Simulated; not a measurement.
# NiSn3: a trial structure relaxed

Where does NiSn3 go from the start given, Cu3Au (L1_2) type (Pm-3m, No. 221)?

Method: DFT PBE, scalar-relativistic, plane waves, PAW.

## Step 1: Starting point

The structure is cubic, space group Pm-3m (No. 221). Conventional cell: a = 4.395 Å, b = 4.395 Å, c = 4.395 Å, α = 90.00°, β = 90.00°, γ = 90.00°. Ni (site symmetry m-3m) has 12 Sn at 3.11 Å as nearest neighbours. Around Sn (site symmetry 4/mmm) lie 4 Ni at 3.11 Å and 8 Sn at 3.11 Å.

Coordinates:

```xyz
4
Lattice="4.3954 0.0000 0.0000 0.0000 4.3954 0.0000 0.0000 0.0000 4.3954" Properties=species:S:1:pos:R:3 pbc="T T T"
Ni    0.0000    0.0000    0.0000
Sn    0.0000    2.1977    2.1977
Sn    2.1977    0.0000    2.1977
Sn    2.1977    2.1977    0.0000
```

This is candidate A: Cu3Au (L1_2) type (Pm-3m, No. 221).

## Step 2: Probe: one point at the start (candidate A)

File input.yaml:

```yaml
crystal:
  lattice:
    - [4.3954186288, 0.0, 0.0]
    - [0.0, 4.3954186288, 0.0]
    - [0.0, 0.0, 4.3954186288]
  atoms:
    - { symbol: Ni, position: [0.0, 0.0, 0.0], spin: 2.0 }
    - { symbol: Sn, position: [0.0, 0.5, 0.5] }
    - { symbol: Sn, position: [0.5, 0.0, 0.5] }
    - { symbol: Sn, position: [0.5, 0.5, 0.0] }
basis:
  ecutwfc: 420
kpoints:
  mp_grid: { grid: [4, 4, 4] }
hamiltonian:
  xc: pbe
scf:
  occupations: { method: gaussian, width: 0.1 }
  lower_state_search: "off"
output:
  forces: true
  stress: true
  eigenvalues: true
  populations: true
magnetization:
  spin_polarized: true
```

Command:

```
$ dft run input.yaml --threads 1 --pin off --max-ram 2560MiB --backend cpu --events-out ev --progress --plain --runs-dir out
```

The program printed, shortened:

```text
[...]
SCF converged after 21 iterations
Magnetization: 0.0001 μB (30.0000 up, 30.0000 down)
Absolute magnetization: 0.0001 μB (∫|ρ↑−ρ↓|, with the PAW one-centre terms)
Spin contamination: 0.0000 ħ² per cell (⟨S²⟩ above its minimum at these occupations)
Per-site moments (μB) at R_I (Å): [(3.449348425075761e-5, 1.2820625064134894), (3.5691246662794423e-6, 1.2820625064134894), (3.5691246663178078e-6, 1.2820625064134894), (3.5691246663644835e-6, 1.2820625064134894)]
Free energy (F): -23911.150278 eV
[...]
E sigma→0 (E₀):  -23911.139330 eV
Entropy (-TS):   -0.021896 eV (-5.474 meV/atom)
Fermi energy:    13.055617 eV
[...]
--- Forces (eV/Å), atoms counted from 1 ---
  atom   1  Ni    -0.00000000     0.00000000    -0.00000000
  atom   2  Sn     0.00000000     0.00000000     0.00000000
  atom   3  Sn    -0.00000000    -0.00000000    -0.00000000
  atom   4  Sn     0.00000000    -0.00000000    -0.00000000
[...]
--- Stress (GPa, compression-positive) ---
        4.431014       0.000000       0.000000
       -0.000000       4.431014      -0.000000
        0.000000      -0.000000       4.431014
  P = ⅓ Tr σ = 4.4310 GPa (44.310 kbar)
--- Band table (eV; the first three rows and the last of 20) ---
[...]
--- Löwdin populations: 4 sites ---
  site symbol       q [e]    m [muB]
     0     Ni     17.6178     0.0000
     1     Sn     14.0304     0.0000
     2     Sn     14.0304     0.0000
     3     Sn     14.0304     0.0000
  spilling = 0.004852 (of n_electrons = 60.000000)
```

It took 8 s on 1 thread of Arm Neoverse V2, shared host; peak memory 0.36 GiB.

Per atom:

```csv
atom,Löwdin electrons
Ni1,17.62
Sn2,14.03
Sn3,14.03
Sn4,14.03
```

The Löwdin counts miss 0.29 of the 60 electrons, which the atomic orbitals do not span, so they are no charges.

From the probe: pressure 4.4 GPa, largest force 0.00 eV/Å, gap on this mesh none (metal). With stress or forces this large, a rough relaxation on a coarse mesh goes ahead of the careful one.

## Step 3: A loose first relaxation (candidate A)

Changes to input.yaml since step 2:

```diff
@@ -6,3 +6,3 @@
   atoms:
-    - { symbol: Ni, position: [0.0, 0.0, 0.0], spin: 2.0 }
+    - { symbol: Ni, position: [0.0, 0.0, 0.0] }
     - { symbol: Sn, position: [0.0, 0.5, 0.5] }
@@ -23,4 +23,6 @@
   eigenvalues: true
-  populations: true
-magnetization:
-  spin_polarized: true
+relax:
+  adjacent_minimum: "off"
+  f_tol: 0.04
+  max_steps: 70
+  cell: { stress_tol: 0.4 }
```

Command:

```
$ dft run input.yaml --threads 1 --pin off --max-ram 2560MiB --backend cpu --events-out ev --progress --plain --runs-dir out
```

The program printed:

```text
Warning: RAYON_NUM_THREADS=1 ignored (pool sized by the plan → 1); use --threads N
Engine: dft, aarch64-unknown-linux-gnu
Pseudopotentials: kind: paw
Pseudopotential: Ni, paw, valence charge 18, recommended cutoff 420 eV (normal), Ni.paw
Pseudopotential: Sn, paw, valence charge 14, recommended cutoff 420 eV (normal), Sn.paw
Functional definition: PBE
  parameter kappa = 0.804
  parameter beta = 0.06672455060314922
  exchange = pbe_x(kappa = kappa, mu = beta*pi^2/3)
  correlation = pbe_c(beta = beta)
Crystal: 4 atoms, lattice volume = 84.918 Å³
Basis set: ecut = 420 eV, 1647 PW (Γ), exchange–correlation on 60×60×60 points (8 copies of the dense FFT grid, shifted against one another)
Bands: 36, of which v1, the nominal top of the filled ones, is band 30 counted from 1 (29 counted from 0)
Symmetry: 48 space group operations
Space group: Pm-3m (ITA 221), of the structure as read, at distance tolerance 4.4e-5 Å
k-points: 10 of 64
Non-local potential: Ni, projectors of the file, l = 0: 3, l = 1: 2, l = 2: 3, l = 3: 1
Non-local potential: Sn, projectors of the file, l = 0: 2, l = 1: 2, l = 2: 2, l = 3: 2
PAW form: soft (Blöchl's): semilocal exchange-correlation on the pseudo side does not see the compensation charge
PAW one-centre angular grid: Ni, 590 points (default); XC on 64 Gauss nodes
PAW one-centre angular grid: Sn, 590 points (default); XC on 64 Gauss nodes
Initial density: superposition of atomic densities (neutral atoms: chi_scale 0, normalization atom), corrected by the library's trained network
Initial wavefunctions: pseudopotential atomic-orbital guess
Functional: x = pbe(κ = 0.804, μ = 0.2195149727645171), c = pbe(β = 0.06672455060314922)
SCF iter   1: F=—  HF=-23911.151960 eV  |F-HF|=—  |Δ(HF+E_count)|=         —  Δρ=7.04e-3  dr2=2.94e-2  ethr=1.77e-3  ⟨swp⟩=7.4  Hψ=1536  notcnv=0  defer=1
preconditioner: auto → Kerker (q_TF=auto, 2.575 Å⁻¹)  [metal: Δε(μ)=0.059 eV  Ē_g=16.836 eV  σ=0.100 eV  W_gap=0.32  n_scr=26 (ndim 8)  ℏωp=29.1 eV  f_vac=0.000  D(μ)=4.21/eV (n_scr^D=32)]
SCF iter   2: F=—  HF=-23911.150406 eV  |F-HF|=—  |Δ(HF+E_count)|=   1.55e-3  Δρ=2.13e-3  dr2=3.04e-3  ethr=4.89e-5  ⟨swp⟩=1.2  Hψ=443  notcnv=0  defer=1
SCF iter   3: F=—  HF=-23911.150283 eV  |F-HF|=—  |Δ(HF+E_count)|=   1.22e-4  Δρ=5.60e-4  dr2=2.48e-4  ethr=5.06e-6  ⟨swp⟩=1.1  Hψ=353  notcnv=0  defer=1
SCF iter   4: F=—  HF=-23911.150282 eV  |F-HF|=—  |Δ(HF+E_count)|=   1.15e-6  Δρ=1.11e-4  dr2=8.45e-6  ethr=4.13e-7  ⟨swp⟩=2.0  Hψ=410  notcnv=0  defer=1
SCF iter   5: F=—  HF=-23911.150278 eV  |F-HF|=—  |Δ(HF+E_count)|=   3.93e-6  Δρ=3.01e-5  dr2=1.10e-6  ethr=1.41e-8  ⟨swp⟩=2.2  Hψ=493  notcnv=0  defer=1
SCF iter   6: F=—  HF=-23911.150278 eV  |F-HF|=—  |Δ(HF+E_count)|=   7.50e-8  Δρ=9.15e-6  dr2=1.04e-7  ethr=1.84e-9  ⟨swp⟩=2.1  Hψ=564  notcnv=0  defer=1
SCF iter   7: F=-23911.150278 eV  HF=-23911.150278 eV  |F-HF|=2.43e-8  |Δ(HF+E_count)|=   2.82e-8  Δρ=6.23e-6  dr2=3.56e-8  ethr=1.67e-10  ⟨swp⟩=7.1  Hψ=1305  notcnv=0
SCF 1 converged in 7 iterations: F = -23911.150278 eV  dr2 = 3.56e-8
relax step   1: F+E_penalty+E_count = -23911.15027806 eV  Δ(F+E_penalty+E_count) = +0.000e0 eV  max|allowed force component| = 4.549e-29 eV/Å  Δτ_max = 0.0000 Å  P = +4.431 GPa  Ω = 84.918 Å³  (7 SCF iters, dr2 threshold 1.00e-7 eV, accepted)
Crystal: 4 atoms, lattice volume = 94.131 Å³
Basis set: ecut = 420 eV, 1839 PW (Γ), exchange–correlation on 60×60×60 points (8 copies of the dense FFT grid, shifted against one another)
Initial density: handed on by an earlier stage of this run
Initial wavefunctions: those handed on with the density
iter 1 solved again at ethr=1.32e-3 eV; its pass at ethr=3.10e-3 eV (dr2=7.90e-1 eV) is discarded
SCF iter   1: F=—  HF=-23911.233132 eV  |F-HF|=—  |Δ(HF+E_count)|=         —  Δρ=2.85e-2  dr2=8.11e-1  ethr=1.32e-3  ⟨swp⟩=1.0  Hψ=2095  notcnv=0
preconditioner: auto → Kerker (q_TF=auto, 2.531 Å⁻¹)  [metal: Δε(μ)=0.018 eV  Ē_g=16.481 eV  σ=0.100 eV  W_gap=0.10  n_scr=26 (ndim 8)  ℏωp=27.6 eV  f_vac=0.000  D(μ)=5.76/eV (n_scr^D=56)]
SCF iter   2: F=—  HF=-23911.199105 eV  |F-HF|=—  |Δ(HF+E_count)|=   3.40e-2  Δρ=1.29e-2  dr2=2.07e-1  ethr=1.32e-3  ⟨swp⟩=1.6  Hψ=368  notcnv=0
SCF iter   3: F=—  HF=-23911.185028 eV  |F-HF|=—  |Δ(HF+E_count)|=   1.41e-2  Δρ=3.01e-3  dr2=1.29e-2  ethr=3.45e-4  ⟨swp⟩=1.0  Hψ=360  notcnv=0
SCF iter   4: F=—  HF=-23911.184334 eV  |F-HF|=—  |Δ(HF+E_count)|=   6.94e-4  Δρ=7.30e-4  dr2=3.83e-4  ethr=2.16e-5  ⟨swp⟩=1.4  Hψ=444  notcnv=0
SCF iter   5: F=—  HF=-23911.184190 eV  |F-HF|=—  |Δ(HF+E_count)|=   1.44e-4  Δρ=1.09e-4  dr2=1.35e-5  ethr=6.39e-7  ⟨swp⟩=2.0  Hψ=573  notcnv=0
SCF iter   6: F=—  HF=-23911.184189 eV  |F-HF|=—  |Δ(HF+E_count)|=   9.34e-7  Δρ=3.49e-5  dr2=1.36e-6  ethr=2.25e-8  ⟨swp⟩=2.4  Hψ=609  notcnv=0
SCF iter   7: F=-23911.184188 eV  HF=-23911.184188 eV  |F-HF|=1.35e-7  |Δ(HF+E_count)|=   4.21e-7  Δρ=1.40e-5  dr2=1.72e-7  ethr=6.67e-10  ⟨swp⟩=7.8  Hψ=1683  notcnv=0
SCF 2 converged in 7 iterations: F = -23911.184188 eV  dr2 = 1.72e-7
relax step   2: F+E_penalty+E_count = -23911.18418806 eV  Δ(F+E_penalty+E_count) = -3.391e-2 eV  max|allowed force component| = 2.349e-29 eV/Å  Δτ_max = 0.0000 Å  P = -2.301 GPa  Ω = 94.131 Å³  energy of the carried Pulay correction = -2.609e-3 eV  (7 SCF iters, dr2 threshold 4.00e-7 eV, accepted)
Crystal: 4 atoms, lattice volume = 90.765 Å³
Basis set: ecut = 420 eV, 1791 PW (Γ), exchange–correlation on 60×60×60 points (8 copies of the dense FFT grid, shifted against one another)
iter 1 solved again at ethr=1.35e-4 eV; its pass at ethr=3.10e-3 eV (dr2=8.07e-2 eV) is discarded
SCF iter   1: F=—  HF=-23911.220134 eV  |F-HF|=—  |Δ(HF+E_count)|=         —  Δρ=9.27e-3  dr2=7.90e-2  ethr=1.35e-4  ⟨swp⟩=1.0  Hψ=1801  notcnv=0
preconditioner: auto → Kerker (q_TF=auto, 2.546 Å⁻¹)  [metal: Δε(μ)=0.052 eV  Ē_g=16.558 eV  σ=0.100 eV  W_gap=0.28  n_scr=26 (ndim 8)  ℏωp=28.1 eV  f_vac=0.000  D(μ)=4.80/eV (n_scr^D=32)]
SCF iter   2: F=—  HF=-23911.216032 eV  |F-HF|=—  |Δ(HF+E_count)|=   4.10e-3  Δρ=3.66e-3  dr2=1.68e-2  ethr=1.32e-4  ⟨swp⟩=1.0  Hψ=360  notcnv=0
SCF iter   3: F=—  HF=-23911.214699 eV  |F-HF|=—  |Δ(HF+E_count)|=   1.33e-3  Δρ=7.49e-4  dr2=1.03e-3  ethr=2.79e-5  ⟨swp⟩=1.0  Hψ=360  notcnv=0
SCF iter   4: F=—  HF=-23911.214638 eV  |F-HF|=—  |Δ(HF+E_count)|=   6.07e-5  Δρ=2.88e-4  dr2=5.27e-5  ethr=1.72e-6  ⟨swp⟩=1.5  Hψ=367  notcnv=0
SCF iter   5: F=—  HF=-23911.214569 eV  |F-HF|=—  |Δ(HF+E_count)|=   6.94e-5  Δρ=6.66e-5  dr2=5.41e-6  ethr=8.78e-8  ⟨swp⟩=2.0  Hψ=517  notcnv=0
SCF iter   6: F=-23911.214568 eV  HF=-23911.214568 eV  |F-HF|=2.36e-7  |Δ(HF+E_count)|=   4.19e-7  Δρ=1.67e-5  dr2=2.30e-7  ethr=6.67e-10  ⟨swp⟩=4.6  Hψ=1565  notcnv=0
SCF 3 converged in 6 iterations: F = -23911.214568 eV  dr2 = 2.30e-7
relax step   3: F+E_penalty+E_count = -23911.21456810 eV  Δ(F+E_penalty+E_count) = -3.038e-2 eV  max|allowed force component| = 1.568e-29 eV/Å  Δτ_max = 0.0000 Å  P = -0.424 GPa  Ω = 90.765 Å³  energy of the carried Pulay correction = -1.687e-3 eV  (6 SCF iters, dr2 threshold 4.00e-7 eV, accepted)
Crystal: 4 atoms, lattice volume = 90.038 Å³
iter 1 solved again at ethr=5.59e-6 eV; its pass at ethr=3.10e-3 eV (dr2=3.35e-3 eV) is discarded
SCF iter   1: F=—  HF=-23911.215933 eV  |F-HF|=—  |Δ(HF+E_count)|=         —  Δρ=2.03e-3  dr2=3.77e-3  ethr=5.59e-6  ⟨swp⟩=2.9  Hψ=1744  notcnv=0
preconditioner: auto → Kerker (q_TF=auto, 2.550 Å⁻¹)  [metal: Δε(μ)=0.051 eV  Ē_g=16.596 eV  σ=0.100 eV  W_gap=0.28  n_scr=26 (ndim 8)  ℏωp=28.2 eV  f_vac=0.000  D(μ)=4.84/eV (n_scr^D=32)]
SCF iter   2: F=—  HF=-23911.215745 eV  |F-HF|=—  |Δ(HF+E_count)|=   1.89e-4  Δρ=8.15e-4  dr2=8.22e-4  ethr=5.59e-6  ⟨swp⟩=1.0  Hψ=360  notcnv=0
SCF iter   3: F=—  HF=-23911.215681 eV  |F-HF|=—  |Δ(HF+E_count)|=   6.40e-5  Δρ=1.97e-4  dr2=6.07e-5  ethr=1.37e-6  ⟨swp⟩=1.0  Hψ=360  notcnv=0
SCF iter   4: F=—  HF=-23911.215623 eV  |F-HF|=—  |Δ(HF+E_count)|=   5.76e-5  Δρ=6.27e-5  dr2=2.60e-6  ethr=1.01e-7  ⟨swp⟩=1.3  Hψ=363  notcnv=0
iter 5 did not close the SCF: its close was put off for the readings that it lacked (scf_convergence_deferred on its scf_iter line)
SCF iter   5: F=-23911.215622 eV  HF=-23911.215623 eV  |F-HF|=1.76e-7  |Δ(HF+E_count)|=   3.90e-7  Δρ=1.57e-5  dr2=2.44e-7  ethr=4.33e-9  ⟨swp⟩=2.0  Hψ=458  notcnv=0
SCF iter   6: F=-23911.215623 eV  HF=-23911.215623 eV  |F-HF|=1.04e-8  |Δ(HF+E_count)|=   1.30e-8  Δρ=2.95e-6  dr2=9.72e-9  ethr=4.06e-10  ⟨swp⟩=2.9  Hψ=1323  notcnv=0
SCF 4 converged in 6 iterations: F = -23911.215623 eV  dr2 = 9.72e-9
relax step   4: F+E_penalty+E_count = -23911.21562263 eV  Δ(F+E_penalty+E_count) = -1.055e-3 eV  max|allowed force component| = 4.105e-29 eV/Å  Δτ_max = 0.0000 Å  P = +0.055 GPa  Ω = 90.038 Å³  energy of the carried Pulay correction = -1.483e-3 eV  (6 SCF iters, dr2 threshold 4.00e-7 eV, accepted)
Initial wavefunctions: pseudopotential atomic-orbital guess (no wavefunctions were taken with the density)
iter 1 solved again at ethr=3.39e-7 eV; its pass at ethr=3.10e-3 eV (dr2=2.03e-4 eV) is discarded
SCF iter   1: F=—  HF=-23911.216156 eV  |F-HF|=—  |Δ(HF+E_count)|=         —  Δρ=4.56e-4  dr2=4.46e-6  ethr=3.39e-7  ⟨swp⟩=3.0  Hψ=2334  notcnv=0
preconditioner: auto → Kerker (q_TF=auto, 2.550 Å⁻¹)  [metal: Δε(μ)=0.051 eV  Ē_g=16.598 eV  σ=0.100 eV  W_gap=0.28  n_scr=26 (ndim 8)  ℏωp=28.2 eV  f_vac=0.000  D(μ)=4.90/eV (n_scr^D=56)]
SCF iter   2: F=—  HF=-23911.216780 eV  |F-HF|=—  |Δ(HF+E_count)|=   6.25e-4  Δρ=2.32e-4  dr2=1.27e-6  ethr=7.44e-9  ⟨swp⟩=2.7  Hψ=664  notcnv=0
SCF iter   3: F=—  HF=-23911.217004 eV  |F-HF|=—  |Δ(HF+E_count)|=   2.24e-4  Δρ=1.48e-5  dr2=9.81e-9  ethr=2.11e-9  ⟨swp⟩=2.1  Hψ=436  notcnv=0
SCF iter   4: F=—  HF=-23911.217005 eV  |F-HF|=—  |Δ(HF+E_count)|=   8.42e-7  Δρ=2.92e-6  dr2=5.66e-9  ethr=1.64e-11  ⟨swp⟩=2.0  Hψ=474  notcnv=0
iter 5 did not close the SCF: its close was put off for the readings that it lacked (scf_convergence_deferred on its scf_iter line)
SCF iter   5: F=-23911.217005 eV  HF=-23911.217005 eV  |F-HF|=7.49e-10  |Δ(HF+E_count)|=   2.59e-9  Δρ=7.54e-7  dr2=1.26e-10  ethr=9.43e-12  ⟨swp⟩=2.0  Hψ=623  notcnv=0
SCF iter   6: F=-23911.217005 eV  HF=-23911.217005 eV  |F-HF|=4.73e-11  |Δ(HF+E_count)|=  8.33e-10  Δρ=2.15e-7  dr2=1.25e-11  ethr=1.00e-12  ⟨swp⟩=2.1  Hψ=1228  notcnv=0
SCF 5 converged in 6 iterations: F = -23911.217005 eV  dr2 = 1.25e-11
relax step   5: F+E_penalty+E_count = -23911.21700465 eV  Δ(F+E_penalty+E_count) = -1.382e-3 eV  max|allowed force component| = 2.176e-29 eV/Å  Δτ_max = 0.0000 Å  P = +0.050 GPa  Ω = 90.038 Å³  stress off target by 4.98e-2 GPa  SCF on the basis re-selected at this cell (its energy is not comparable with the rows above)  (6 SCF iters)
basis re-selected at this cell: Δ(F+E_penalty+E_count) = -1.382e-3 eV, ΔP = -0.005 GPa vs the last step (what re-selecting the basis moved, of the pressure what is left beyond the Pulay correction that the steps carried, after the strain that the cell walked since its last selection, with what the two solves' SCF thresholds leave and, on support functions, any second-order correction that the steps lacked; it is no measure of the basis error at this ecutwfc). This SCF's stress stands 4.98e-2 GPa from its target on what of the cell is left free (relax.cell.stress_tol is 4.00e-1 GPa) and its largest allowed force component is 2.18e-29 eV/Å (relax.f_tol is 4.00e-2 eV/Å): within both
SCF converged after 6 iterations
Free energy (F): -23911.217005 eV
Harris-Foulkes:  -23911.217005 eV  (|F-HF|=4.73e-11)
Internal energy: -23911.192492 eV  (E = F + TS)
E sigma→0 (E₀):  -23911.204748 eV
Entropy (-TS):   -0.024513 eV (-6.128 meV/atom)
Fermi energy:    12.093277 eV
--- Per-component energies (eV) ---
  E_band       = -570.139170
  E_kinetic    = 843.397913
  E_local      = -6748.049110  (includes V_loc(G=0)·N_el)
  E_nonlocal   = 550.587866
  E_hartree    = 3393.717960
  E_xc         = -1231.207648
  E_vxc        = -395.466845  (∫ρ·V_xc dr)
  E_paw        = -14047.663005  (= ΣΔE_a)
  E_vpaw       = -1608.045276  (= ΣTr[D̂ρ^β])
  E_aug_tail   = 0.000562  (compensation charges beyond the density's cutoff)
  E_ewald      = -6671.977030
  E_smearing   = -0.024513  (= −TS)
  E_closure    = 0.000000  (closes the sum)
  Σ components = -23911.217005   (vs F -23911.217005, Δ=0.00e0)
--- Forces (eV/Å), atoms counted from 1 ---
  atom   1  Ni     0.00000000     0.00000000     0.00000000
  atom   2  Sn    -0.00000000    -0.00000000     0.00000000
  atom   3  Sn     0.00000000    -0.00000000     0.00000000
  atom   4  Sn    -0.00000000     0.00000000     0.00000000
  max |Σ_I F_I| component: 1.81e-29 eV/Å
--- Stress (GPa, compression-positive) ---
        0.049768       0.000000       0.000000
        0.000000       0.049768      -0.000000
        0.000000      -0.000000       0.049768
  P = ⅓ Tr σ = 0.0498 GPa (0.498 kbar)
--- Band table (eV; the first three rows and the last of 10) ---
  k-point 0: bands = ["-90.1934", "-50.6262", "-50.6262", "-50.6262", "-9.5957", "-9.5957", "-9.5957", "-9.5709", "-9.4467", "-9.4467", "-9.3355", "-9.3355", "-9.3355", "-9.3062", "-9.3062", "-9.2183", "-9.1973", "-9.1973", "-9.1973", "0.7488", "7.7224", "7.7224", "8.8660", "8.8660", "8.8660", "11.0896", "11.0896", "11.0896", "11.4989", "11.4989", "12.1368", "15.2164", "15.2164", "15.2164", "16.6934", "16.6934"]
  k-point 1: bands = ["-90.1934", "-50.6262", "-50.6262", "-50.6262", "-9.5893", "-9.5422", "-9.5422", "-9.5357", "-9.4422", "-9.4165", "-9.3419", "-9.3380", "-9.3380", "-9.3359", "-9.3055", "-9.2565", "-9.2565", "-9.2450", "-9.1973", "1.2097", "5.2447", "8.0235", "9.2356", "9.2356", "10.3953", "11.0257", "11.0940", "11.1525", "11.1525", "11.6593", "13.9577", "13.9577", "14.2275", "14.3006", "14.7684", "16.6102"]
  k-point 2: bands = ["-90.1934", "-50.6262", "-50.6262", "-50.6262", "-9.5825", "-9.4841", "-9.4345", "-9.4216", "-9.4216", "-9.3974", "-9.3974", "-9.3852", "-9.3695", "-9.3486", "-9.3258", "-9.3258", "-9.3062", "-9.2871", "-9.1973", "2.1812", "3.3557", "8.4874", "9.6872", "9.6872", "10.3220", "11.0641", "11.0984", "11.8874", "11.8874", "11.9916", "11.9916", "12.1467", "12.9223", "13.8242", "17.5161", "17.5161"]
  k-point 9: bands = ["-90.1934", "-50.6262", "-50.6262", "-50.6262", "-9.5080", "-9.5080", "-9.5080", "-9.4759", "-9.4759", "-9.4759", "-9.4561", "-9.3326", "-9.3326", "-9.3326", "-9.3020", "-9.3020", "-9.2202", "-9.2202", "-9.2202", "5.3132", "5.3132", "5.3132", "6.6615", "8.1037", "8.1037", "8.1037", "10.9112", "11.2316", "11.2316", "11.4695", "11.4695", "11.4695", "19.3535", "19.3535", "19.9921", "19.9921"]
--- Relaxed structure (4 steps of the walk, 4 accepted, 1 SCFs on fresh bases) ---
  F+E_penalty+E_count = -23911.21700465 eV   max|allowed force component| = 2.176e-29 eV/Å   (the final SCF, on the basis selected at the relaxed cell)
  cell:  # Å, volume = 90.0375 Å³
    - [4.482027217268007, 6.5802606433230555e-34, -1.925929944387236e-34]
    - [1.4444474582904269e-34, 4.482027217268007, -3.851859888774472e-34]
    - [6.419766481290786e-35, -3.851859888774472e-34, 4.482027217268006]
  atoms:
    - { symbol: Ni, position: [8.398211953130674e-35, 6.846368440051867e-36, -5.477094752045634e-36] }
    - { symbol: Sn, position: [-4.7468154517783485e-35, 0.5, 0.49999999999999994] }
    - { symbol: Sn, position: [0.5, 8.215642128063638e-36, 0.49999999999999994] }
    - { symbol: Sn, position: [0.5, 0.5, -5.4770947520489466e-36] }
```

It took 8.6 s on 1 thread of Arm Neoverse V2, shared host; peak memory 0.35 GiB.

The steps of the relaxation:

| step | E - E(step 1) (eV/cell) | largest force component (eV/Å) | pressure (GPa) | volume (Å³) |
| --- | --- | --- | --- | --- |
| 1 | 0.0000 | 0.0000 | 4.43 | 84.92 |
| 2 | -0.0339 | 0.0000 | -2.30 | 94.13 |
| 3 | -0.0643 | 0.0000 | -0.42 | 90.77 |
| 4 | -0.0653 | 0.0000 | 0.05 | 90.04 |
| 5 | -0.0667 | 0.0000 | 0.05 | 90.04 |

Step 1 is the start. Step 5 repeats the geometry before it on a plane-wave basis chosen anew for that cell, so its energy need not be comparable with the rows above.

|  | before | after | change |
| --- | --- | --- | --- |
| a (Å) | 4.395 | 4.482 | +2.0 % |
| b (Å) | 4.395 | 4.482 | +2.0 % |
| c (Å) | 4.395 | 4.482 | +2.0 % |
| volume (Å³/atom) | 21.23 | 22.51 | +6.0 % |
| shortest distance (Å) | 3.108 | 3.169 | +2.0 % |
| space group (0.01 Å) | Pm-3m | Pm-3m | same |

The run keeps the 48 symmetry operations of the start, so it could not have lowered the symmetry.

(Continued in part 2 of 2.)
